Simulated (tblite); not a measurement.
**C2H6AlS− (SMILES C[C]([AlH3-])=S): GFN1-xTB**

Aim: the vertical singlet–triplet gap of C2H6AlS− at GFN1-xTB, from 2 runs. 

Program for the calculation: tblite 0.8.0.

8 further runs of the same task are left out: 8 set aside as unsound or not needed.

## (1) The molecule

C2H6AlS−: 10 atoms, total charge -1, spin state singlet. As SMILES, `C[C]([AlH3-])=S`. Geometry: a GFN2-xTB relaxation, a rough one for these elements and not checked as a minimum.

Bond lengths: C1–C2 1.502 Å, C2–Al3 2.058 Å, C2–S4 1.648 Å, C1–H5 1.093 Å, C1–H6 1.093 Å, C1–H7 1.091 Å, Al3–H8 1.591 Å, Al3–H9 1.611 Å, Al3–H10 1.611 Å. Some angles: C1–C2–Al3 124.3°, C1–C2–S4 116.5°, Al3–C2–S4 119.1°, C2–C1–H5 110.5°, C2–C1–H6 110.7°, C2–C1–H7 109.5°, C2–Al3–H8 110.8°, C2–Al3–H9 102.7°, C2–Al3–H10 102.9°, H5–C1–H6 107.7°.

## (2) Energy and gradient at GFN1-xTB

File molecule.xyz:

```xyz
10
start geometry
C     -0.351600     1.355410    -0.614240
C     -0.559810    -0.103870    -0.325830
Al     0.712510    -1.256230     0.810220
S     -1.917030    -0.792930    -0.957170
H     -0.275800     1.525900    -1.690860
H     -1.192610     1.946390    -0.243400
H      0.566800     1.694100    -0.131870
H      0.183280    -2.752920     0.910240
H      0.723880    -0.482440     2.223140
H      2.110370    -1.133420     0.019790
```

File xtb_job.py:

```python
"""GFN1-xTB energy and gradient"""
import json
import numpy as np
from tblite.interface import Calculator
from tblite.interface import symbols_to_numbers

symbols = list(map(str, np.loadtxt("molecule.xyz", skiprows=2, usecols=0, dtype=str, ndmin=1)))
numbers = np.array(symbols_to_numbers(symbols))
positions = np.loadtxt("molecule.xyz", skiprows=2, usecols=(1, 2, 3), ndmin=2) / 0.5291772

xtb = Calculator("GFN1-xTB", numbers, positions, charge=-1, uhf=0)
xtb.set("accuracy", 0.1)
xtb.add("spin-polarization", 1.0)
res = xtb.singlepoint()

print(f"total energy: {res.get('energy'):.8f} Eh")
eps = np.atleast_2d(res.get("orbital-energies")) * 27.211386
occ = np.atleast_2d(res.get("orbital-occupations"))
filled = occ.sum(axis=0) if eps.shape[0] == 1 else occ[0]
homo = np.nonzero(filled > 0.5)[0].max()
print("  MO   occupation   energy/eV")
for i in range(max(0, homo - 4), min(eps.shape[1], homo + 5)):
    print(f"{i + 1:4d} {filled[i]:10.4f} {eps[0, i]:12.4f}")
mu = res.get("dipole") * 2.541746
print(f"|mu|: {np.linalg.norm(mu):.4f} D, components " + " ".join(f"{c:.4f}" for c in mu))
q = res.get("charges")
g = res.get("gradient")
print("atom     charge      dE/dx        dE/dy        dE/dz   (Eh/bohr)")
for i, s in enumerate(symbols):
    print(f"{s:<2}{i + 1:<3} {q[i]:9.4f} {g[i, 0]:12.7f} {g[i, 1]:12.7f} {g[i, 2]:12.7f}")
print(f"gradient norm {np.linalg.norm(g):.6f} Eh/bohr")
out = {k: np.asarray(res.get(k)).tolist() for k in ("energy", "gradient", "charges", "dipole", "orbital-energies", "orbital-occupations")}
out.update(symbols=symbols, positions=(positions * 0.529177210903).tolist())
json.dump(out, open("results.json", "w"))
```

Started as:

```sh
$ python xtb_job.py
```

Log:

```text
------------------------------------------------------------
  cycle        total energy    energy error   density error
------------------------------------------------------------
      1     -12.52862360745  -1.2626253E+01   3.2978250E-01
      2     -12.59299911396  -6.4375507E-02   2.3798259E-01
      3     -12.62128559447  -2.8286481E-02   1.2872136E-01
      4     -12.63534972695  -1.4064132E-02   6.8781003E-03
      5     -12.63553347961  -1.8375266E-04   2.5545289E-03
      6     -12.63554573517  -1.2255557E-05   5.3915970E-04
      7     -12.63554658960  -8.5442413E-07   9.7384077E-05
      8     -12.63554660107  -1.1471609E-08   4.8148056E-05
      9     -12.63554660517  -4.1009827E-09   4.1180919E-06
     10     -12.63554660519  -2.0799362E-11   3.6836384E-07
------------------------------------------------------------

 total:                                   0.024 sec
total energy: -12.63554661 Eh
  MO   occupation   energy/eV
   8     1.0000      -6.8960
   9     1.0000      -6.7117
  10     1.0000      -6.5377
  11     1.0000      -6.4194
  12     1.0000      -4.7249
  13     0.0000      -2.9115
  14     0.0000       0.5178
  15     0.0000       1.7947
  16     0.0000       2.0808
|mu|: 6.3472 D, components -0.2394 6.0516 -1.8995
atom     charge      dE/dx        dE/dy        dE/dz   (Eh/bohr)
C 1     -0.0858   -0.0000870   -0.0034286    0.0010971
C 2      0.0175   -0.0006000    0.0139345   -0.0048859
Al3     -0.0065    0.0034964   -0.0048797    0.0039092
S 4     -0.3025    0.0031273   -0.0005091    0.0021831
H 5      0.0018   -0.0004860   -0.0006292    0.0010125
H 6      0.0015    0.0004664   -0.0009957   -0.0004910
H 7      0.0079   -0.0018421   -0.0042403    0.0000328
H 8     -0.1981   -0.0004773   -0.0029515    0.0003289
H 9     -0.2173   -0.0030733    0.0026099    0.0006113
H 10    -0.2184   -0.0005245    0.0010896   -0.0037980
gradient norm 0.019067 Eh/bohr
```

Run time: 0.39 s. Hardware: 1 thread of Intel Xeon at 2.50GHz (Skylake/Cascade Lake), shared host.

## (3) The triplet

File xtb_job.py:

```python
"""GFN1-xTB energy and gradient"""
import json
import numpy as np
from tblite.interface import Calculator

symbols = ["C", "C", "Al", "S", "H", "H", "H", "H", "H", "H"]
numbers = np.array([6, 6, 13, 16, 1, 1, 1, 1, 1, 1])
positions = np.array([  # bohr
    [-0.664428, 2.561354, -1.160745],
    [-1.057888, -0.196286, -0.615729],
    [1.346449, -2.373931, 1.531094],
    [-3.622662, -1.498421, -1.808789],
    [-0.521186, 2.883533, -3.195262],
    [-2.253706, 3.678144, -0.459959],
    [1.071097, 3.201385, -0.249198],
    [0.346349, -5.202265, 1.720104],
    [1.367935, -0.911679, 4.201126],
    [3.988021, -2.141853, 0.037398],
])

xtb = Calculator("GFN1-xTB", numbers, positions, charge=-1, uhf=2)
xtb.set("verbosity", 0)
xtb.set("accuracy", 0.1)
xtb.add("spin-polarization", 1.0)
sp = xtb.singlepoint()

print(f"Total energy: {sp.get('energy') * 627.5095:.8f} kcal/mol")
eps = np.atleast_2d(sp.get("orbital-energies")) * 27.211386
occ = np.atleast_2d(sp.get("orbital-occupations"))
filled = occ.sum(axis=0) if eps.shape[0] == 1 else occ[0]
homo = np.nonzero(filled > 0.5)[0].max()
print(f"HOMO {eps[0, homo]:.4f} eV")
if homo + 1 < eps.shape[1]:
    print(f"LUMO {eps[0, homo + 1]:.4f} eV, gap {eps[0, homo + 1] - eps[0, homo]:.4f} eV")
mu = sp.get("dipole") * 2.541746
print(f"dipole: {np.linalg.norm(mu):.4f} D, components " + " ".join(f"{c:.4f}" for c in mu))
q = sp.get("charges")
g = sp.get("gradient")
print("atom     charge      dE/dx        dE/dy        dE/dz   (Eh/bohr)")
for i, s in enumerate(symbols):
    print(f"{s:<2}{i + 1:<3} {q[i]:9.4f} {g[i, 0]:12.7f} {g[i, 1]:12.7f} {g[i, 2]:12.7f}")
print(f"gradient norm {np.linalg.norm(g):.6f} Eh/bohr")
out = {k: np.asarray(sp.get(k)).tolist() for k in ("energy", "gradient", "charges", "dipole", "orbital-energies", "orbital-occupations")}
out.update(symbols=symbols, positions=(positions * 0.529177210903).tolist())
json.dump(out, open("results.json", "w"))
```

Started as:

```sh
$ python xtb_job.py
```

Log:

```text
Total energy: -7894.17225550 kcal/mol
HOMO -3.0033 eV
LUMO 0.6699 eV, gap 3.6732 eV
dipole: 5.7359 D, components 0.3023 5.5497 -1.4176
atom     charge      dE/dx        dE/dy        dE/dz   (Eh/bohr)
C 1     -0.0534   -0.0077491   -0.0001656   -0.0044190
C 2     -0.0993   -0.0142539   -0.0119242   -0.0055254
Al3      0.0493    0.0020083   -0.0003914    0.0013916
S 4     -0.2590    0.0239139    0.0237447    0.0078664
H 5     -0.0103   -0.0015244   -0.0026499    0.0028867
H 6     -0.0101    0.0010217   -0.0035712   -0.0013580
H 7      0.0038   -0.0030055   -0.0057619   -0.0002636
H 8     -0.2015   -0.0011261   -0.0025350   -0.0001880
H 9     -0.2096   -0.0010985    0.0024710    0.0021188
H 10    -0.2100    0.0018138    0.0007837   -0.0025095
gradient norm 0.042006 Eh/bohr
```

Run time: 0.39 s. Hardware: 1 thread of Intel Xeon at 2.50GHz (Skylake/Cascade Lake), shared host.

## (4) Outcome

At GFN1-xTB:

| quantity | value |
| --- | --- |
| singlet: total energy | -12.63555 Eh |
| singlet: HOMO energy | -4.72 eV |
| singlet: LUMO energy | -2.91 eV |
| singlet: HOMO–LUMO gap | 1.81 eV |
| singlet: largest force on an atom | 0.760 eV/Å |
| triplet: total energy | -12.58016 Eh |
| triplet: HOMO energy (as the program lists it) | -3.00 eV |
| triplet: LUMO energy (as the program lists it) | 0.67 eV |
| triplet: largest force on an atom | 1.780 eV/Å |
| vertical energy of the triplet above the singlet | 1.507 eV |

In words: At this shape the triplet lies 1.51 eV (35 kcal/mol) above the singlet. The largest force (singlet) is 0.76 eV/Å: the shape isn't a stationary point for this species at this level.
